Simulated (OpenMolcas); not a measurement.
# BeH2 (beryllium dihydride), step by step

Wanted: the energy (UHF/6-31G*), then the energy (CASSCF(2,2)/6-31G*), then the energy (CASPT2(2,2)/6-31G*), then a single-point energy (SC-NEVPT2(2,2)/6-31G*), then the energy (MRCI(2,2)/6-31G*) of BeH2 (beryllium dihydride). 

The calculation is run with OpenMolcas 26.06.

## Step 1: The molecule

BeH2 has 3 atoms, charge 0, and is taken as a singlet. SMILES: `[BeH2]`. The Be1–H3 distance was set to 3.199 Å, away from the relaxed value. At this shape a bond of the SMILES string is far longer than usual.

Bond lengths: Be1–H2 1.279 Å.

## Step 2: The energy at UHF/6-31G(d) (spherical functions) (run 1)

File step1.input:

```
>>> EXPORT MOLCAS_PRINT=2

&gateway
  baslib=$CurrDir
  basisset
  Be.6-31Gs....
  Be1 1.068366 1.411975 0.741538 angstrom
  End of Basis
  basisset
  H.6-31Gs....
  H2 1.778376 2.354455 1.234828 angstrom
  H3 -0.711220 -0.941840 -0.493870 angstrom
  End of Basis

&seward

&scf
  uhf
  scramble=0.25
  prorbitals=1 1
```

The basis set 6-31G* is read from a file made from the Basis Set Exchange's data (not shown).

Started as:

```sh
$ export MOLCAS_MEM=1860
$ pymolcas step1.input > step1.log
```

What it wrote:

```text
--- Start Module: gateway ---
[...]
--- Stop Module: gateway /rc=_RC_ALL_IS_WELL_ ---
--- Start Module: seward ---
[...]
      Basis functions           18
--- Stop Module: seward /rc=_RC_ALL_IS_WELL_ ---
--- Start Module: scf ---
[...]
       Convergence after  17 Iterations
[...]
::    Total SCF energy                                -15.6466579842
[...]
      Total spin, S                                     0.5876056210
[...]
      Total electronic charge=    6.000000
      Total            charge=   -0.000000
[...]
      Dipole Moment (debye):
      Origin of the operator (angstrom)=    0.9706    1.2830    0.6737
                   X=  2.1850E-02               Y=  2.7926E-02               Z=  1.5047E-02           Total=  3.8519E-02
      Quadrupole Moment (debye*angstrom):
[...]
--- Stop Module: scf /rc=_RC_ALL_IS_WELL_ ---
[...]
```

Wall time 1.8 s (1 thread of Arm Neoverse V1, shared host); peak memory 0.37 GiB.

## Step 3: The energy at CASSCF(2,2)/6-31G(d) (spherical functions) (run 2)

File step2.input:

```
* BeH2 CASSCF
>>> EXPORT MOLCAS_PRINT=2

&gateway
  baslib
  $CurrDir
  basisset
  Be.6-31Gs....
  Be1 1.068366 1.411975 0.741538 angstrom
  End of Basis
  basisset
  H.6-31Gs....
  H2 1.778376 2.354455 1.234828 angstrom
  H3 -0.711220 -0.941840 -0.493870 angstrom
  End of Basis

&seward

&rasscf
  fileorb
  $CurrDir/step1.UnaOrb
  spin
  1
  nactel
  2 0 0
  inactive
  2
  ras2
  2
  orblisting
  Nothing
  orbappear
  Compact
```

The basis set 6-31G* is read from a file made from the Basis Set Exchange's data (not shown).

Started as:

```sh
$ export MOLCAS_MEM=1860
$ pymolcas step2.input > step2.log
```

What it wrote:

```text
--- Start Module: gateway ---
[...]
--- Stop Module: gateway /rc=_RC_ALL_IS_WELL_ ---
--- Start Module: seward ---
[...]
      Basis functions           18
--- Stop Module: seward /rc=_RC_ALL_IS_WELL_ ---
--- Start Module: rasscf ---
[...]
      Number of active orbitals                  2
[...]
      Spin quantum number                      0.0
[...]
      Active orbitals                            2
[...]
      Number of CSFs                             3
[...]
      Number of root(s) required                 1
[...]
      Convergence after  8 iterations
[...]
      printout of CI-coefficients larger than  0.05 for root  1
      energy=     -15.654507
      conf/sym  11     Coeff  Weight
             1  20  -0.86395 0.74641
             3  02   0.50358 0.25359
      Natural orbitals and occupation numbers for root  1
      sym 1:   1.492813   0.507187
      ************************************************************************************************************************
      *                                                    Final results                                                     *
[...]
::    RASSCF root number  1 Total energy:    -15.65450739
[...]
      Total electronic charge=    6.000000
      Total            charge=   -0.000000
[...]
      Dipole Moment (debye):
      Origin of the operator (angstrom)=    0.9706    1.2830    0.6737
                   X=  2.6409E-01               Y=  3.4765E-01               Z=  1.8313E-01           Total=  4.7343E-01
      Quadrupole Moment (debye*angstrom):
[...]
--- Stop Module: rasscf /rc=_RC_ALL_IS_WELL_ ---
[...]
```

Wall time 1.6 s (1 thread of Arm Neoverse V1, shared host); peak memory 0.37 GiB.

## Step 4: The energy at CASPT2(2,2)/6-31G(d) (spherical functions) (run 3)

File step3.inp:

```
&GATEWAY
BasLib=$CurrDir
BasisSet
Be.6-31Gs....
Be1 1.068366 1.411975 0.741538 angstrom
End of Basis
BasisSet
H.6-31Gs....
H2 1.778376 2.354455 1.234828 angstrom
H3 -0.711220 -0.941840 -0.493870 angstrom
End of Basis
&SEWARD
&RASSCF
FileOrb=$CurrDir/step2.RasOrb
Spin=1
Nactel=2 0 0
Inactive=2
Ras2=2
OrbListing=Nothing
OrbAppear=Compact
&CASPT2
Imaginary=0.1
Frozen=0
```

The basis set 6-31G* is read from a file made from the Basis Set Exchange's data (not shown).

Started as:

```sh
$ export MOLCAS_MEM=1860
$ pymolcas step3.inp > step3.log
```

What it wrote:

```text
--- Start Module: gateway ---
[...]
--- Stop Module: gateway /rc=_RC_ALL_IS_WELL_ ---
[...]
      Basis functions           18
[...]
--- Start Module: rasscf ---
[...]
      Number of active orbitals                  2
[...]
      Spin quantum number                      0.0
[...]
      Active orbitals                            2
[...]
      Number of CSFs                             3
[...]
      Number of root(s) required                 1
[...]
      Convergence after  4 iterations
[...]
      printout of CI-coefficients larger than  0.05 for root  1
      energy=     -15.654507
      conf/sym  11     Coeff  Weight
             1  20  -0.86395 0.74641
             3  02   0.50358 0.25359
      Natural orbitals and occupation numbers for root  1
      sym 1:   1.492812   0.507188
      ************************************************************************************************************************
      *                                                    Final results                                                     *
[...]
::    RASSCF root number  1 Total energy:    -15.65450739
[...]
      Total electronic charge=    6.000000
      Total            charge=   -0.000000
[...]
      Dipole Moment (debye):
      Origin of the operator (angstrom)=    0.9706    1.2830    0.6737
                   X=  2.6406E-01               Y=  3.4759E-01               Z=  1.8312E-01           Total=  4.7338E-01
      Quadrupole Moment (debye*angstrom):
[...]
--- Stop Module: rasscf /rc=_RC_ALL_IS_WELL_ ---
--- Start Module: caspt2 ---
[...]
      E2 (Variational):          -0.0220559119
      Total energy:             -15.6765633051
[...]
      Reference weight:           0.98934
[...]
::    CASPT2 Root  1     Total energy:    -15.67656331
[...]
--- Stop Module: caspt2 /rc=_RC_ALL_IS_WELL_ ---
[...]
```

Run time: 1.6 s. Hardware: 1 thread of Arm Neoverse V1, shared host; peak memory 0.37 GiB.

## Step 5: The energy at SC-NEVPT2(2,2)/6-31G(d) (spherical functions) (run 4)

File step4.input:

```
* BeH2 NEVPT2
>>> EXPORT MOLCAS_PRINT=2

&GATEWAY
 BasLib = $CurrDir
 BasisSet
 Be.6-31Gs....
 Be1 1.068366 1.411975 0.741538 angstrom
 End of Basis
 BasisSet
 H.6-31Gs....
 H2 1.778376 2.354455 1.234828 angstrom
 H3 -0.711220 -0.941840 -0.493870 angstrom
 End of Basis

&SEWARD

&RASSCF
 FileOrb = $CurrDir/step2.RasOrb
 Spin = 1
 Nactel = 2 0 0
 Inactive = 2
 Ras2 = 2
 OrbListing = Nothing
 OrbAppear = Compact

&CASPT2
 SC-NEVPT2
 Frozen = 0
```

The basis set 6-31G* is read from a file made from the Basis Set Exchange's data (not shown).

Started as:

```sh
$ export MOLCAS_MEM=1860
$ pymolcas step4.input > step4.log
```

What it wrote:

```text
--- Start Module: gateway ---
[...]
--- Stop Module: gateway /rc=_RC_ALL_IS_WELL_ ---
[...]
      Basis functions           18
[...]
--- Start Module: rasscf ---
[...]
      Number of active orbitals                  2
[...]
      Spin quantum number                      0.0
[...]
      Active orbitals                            2
[...]
      Number of CSFs                             3
[...]
      Number of root(s) required                 1
[...]
      Convergence after  4 iterations
[...]
      printout of CI-coefficients larger than  0.05 for root  1
      energy=     -15.654507
      conf/sym  11     Coeff  Weight
             1  20  -0.86395 0.74641
             3  02   0.50358 0.25359
      Natural orbitals and occupation numbers for root  1
      sym 1:   1.492812   0.507188
      ************************************************************************************************************************
      *                                                    Final results                                                     *
[...]
::    RASSCF root number  1 Total energy:    -15.65450739
[...]
      Total electronic charge=    6.000000
      Total            charge=   -0.000000
[...]
      Dipole Moment (debye):
      Origin of the operator (angstrom)=    0.9706    1.2830    0.6737
                   X=  2.6406E-01               Y=  3.4759E-01               Z=  1.8312E-01           Total=  4.7338E-01
      Quadrupole Moment (debye*angstrom):
[...]
--- Stop Module: rasscf /rc=_RC_ALL_IS_WELL_ ---
--- Start Module: caspt2 ---
[...]
      E2 (Variational):          -0.0216997781
[...]
      E2 (Variational):          -0.0216970382
      Total energy:             -15.6762044314
[...]
      Reference weight:           0.98976
[...]
::    SC-NEVPT2 Root  1     Total energy:    -15.67620443
[...]
--- Stop Module: caspt2 /rc=_RC_ALL_IS_WELL_ ---
[...]
```

It took 1.6 s on 1 thread of Arm Neoverse V1, shared host; peak memory 0.37 GiB.

## Step 6: A single-point energy at MRCI(2,2)/6-31G(d) (spherical functions) (run 5)

File step5.inp:

```
>>> EXPORT MOLCAS_PRINT=2

&GATEWAY
  BasLib = $CurrDir
  BasisSet
  Be.6-31Gs....
  Be1 1.068366 1.411975 0.741538 angstrom
  End of Basis
  BasisSet
  H.6-31Gs....
  H2 1.778376 2.354455 1.234828 angstrom
  H3 -0.711220 -0.941840 -0.493870 angstrom
  End of Basis

&SEWARD

&RASSCF
  FileOrb = $CurrDir/step2.RasOrb
  Spin = 1
  Nactel = 2 0 0
  Inactive = 2
  Ras2 = 2
  OrbListing = Nothing
  OrbAppear = Compact

&MOTRA
  LumOrb
  Frozen = 0

&GUGA
  Electrons = 6
  Spin = 1
  Inactive = 2
  Active = 2
  CIAll = 1

&MRCI
  SDCI
```

The basis set 6-31G* is read from a file made from the Basis Set Exchange's data (not shown).

Started as:

```sh
$ export MOLCAS_MEM=1860
$ pymolcas step5.inp > step5.log
```

What it wrote:

```text
--- Start Module: gateway ---
[...]
--- Stop Module: gateway /rc=_RC_ALL_IS_WELL_ ---
[...]
      Basis functions           18
[...]
      Number of active orbitals                  2
[...]
      Spin quantum number                      0.0
[...]
      Active orbitals                            2
[...]
      Number of CSFs                             3
[...]
      Number of root(s) required                 1
[...]
      Convergence after  4 iterations
[...]
      printout of CI-coefficients larger than  0.05 for root  1
      energy=     -15.654507
      conf/sym  11     Coeff  Weight
             1  20  -0.86395 0.74641
             3  02   0.50358 0.25359
      Natural orbitals and occupation numbers for root  1
      sym 1:   1.492812   0.507188
      ************************************************************************************************************************
      *                                                    Final results                                                     *
[...]
::    RASSCF root number  1 Total energy:    -15.65450739
[...]
      Dipole Moment (debye):
      Origin of the operator (angstrom)=    0.9706    1.2830    0.6737
                   X=  2.6406E-01               Y=  3.4759E-01               Z=  1.8312E-01           Total=  4.7338E-01
      Quadrupole Moment (debye*angstrom):
[...]
--- Start Module: guga ---
[...]
--- Stop Module: guga /rc=_RC_ALL_IS_WELL_ ---
[...]
       (But an ACPF correction will be computed)
       USE THE DEFAULT ACPF G-VALUE GFAC=  0.33333333333333331
[...]
                      CI ENERGY:   -15.68478713
[...]
                ACPF CORRECTION:    -0.00053610
[...]
      Total electronic charge=    6.000000
      Total            charge=    0.000000
[...]
     ACPF CORRECTION:     -0.00053610
[...]
  CI State   1     Total energy:    -15.68478713     QDav:     -0.00081133     QACPF:     -0.00053610
[...]
```

Run time: 1.7 s. Hardware: 1 thread of Arm Neoverse V1, shared host; peak memory 0.37 GiB.

## Step 7: Results

```
                                                    quantity         value
                             run 1, UHF/6-31G*: total energy  -15.64666 Eh
                            run 1, UHF/6-31G*: dipole moment        0.04 D
                              run 1, UHF/6-31G*: HOMO energy      -8.36 eV
                              run 1, UHF/6-31G*: LUMO energy       1.90 eV
                            run 1, UHF/6-31G*: HOMO–LUMO gap      10.26 eV
                                     run 1, UHF/6-31G*: ⟨S²⟩         0.933
                     run 2, CASSCF(2,2)/6-31G*: total energy  -15.65451 Eh
   run 2, CASSCF(2,2)/6-31G*: dipole moment (CASSCF density)        0.47 D
                     run 3, CASPT2(2,2)/6-31G*: total energy  -15.67656 Eh
   run 3, CASPT2(2,2)/6-31G*: dipole moment (CASSCF density)        0.47 D
                  run 4, SC-NEVPT2(2,2)/6-31G*: total energy  -15.67620 Eh
run 4, SC-NEVPT2(2,2)/6-31G*: dipole moment (CASSCF density)        0.47 D
                       run 5, MRCI(2,2)/6-31G*: total energy  -15.68479 Eh
     run 5, MRCI(2,2)/6-31G*: dipole moment (CASSCF density)        0.47 D
```

⟨S²⟩ (run 1, UHF/6-31G*) is 0.93 where a pure singlet has 0.00: the reference is spin-contaminated. Mulliken charges (run 1, UHF/6-31G*) run from -0.11 on H2 to +0.12 on Be1. Mulliken charges (run 2, CASSCF(2,2)/6-31G*) run from -0.10 on H2 to +0.13 on Be1. Mulliken charges (run 3, CASPT2(2,2)/6-31G*) of the CASSCF density run from -0.10 on H2 to +0.13 on Be1; they depend strongly on the basis. Mulliken charges (run 5, MRCI(2,2)/6-31G*) of the CASSCF density run from -0.10 on H2 to +0.13 on Be1.
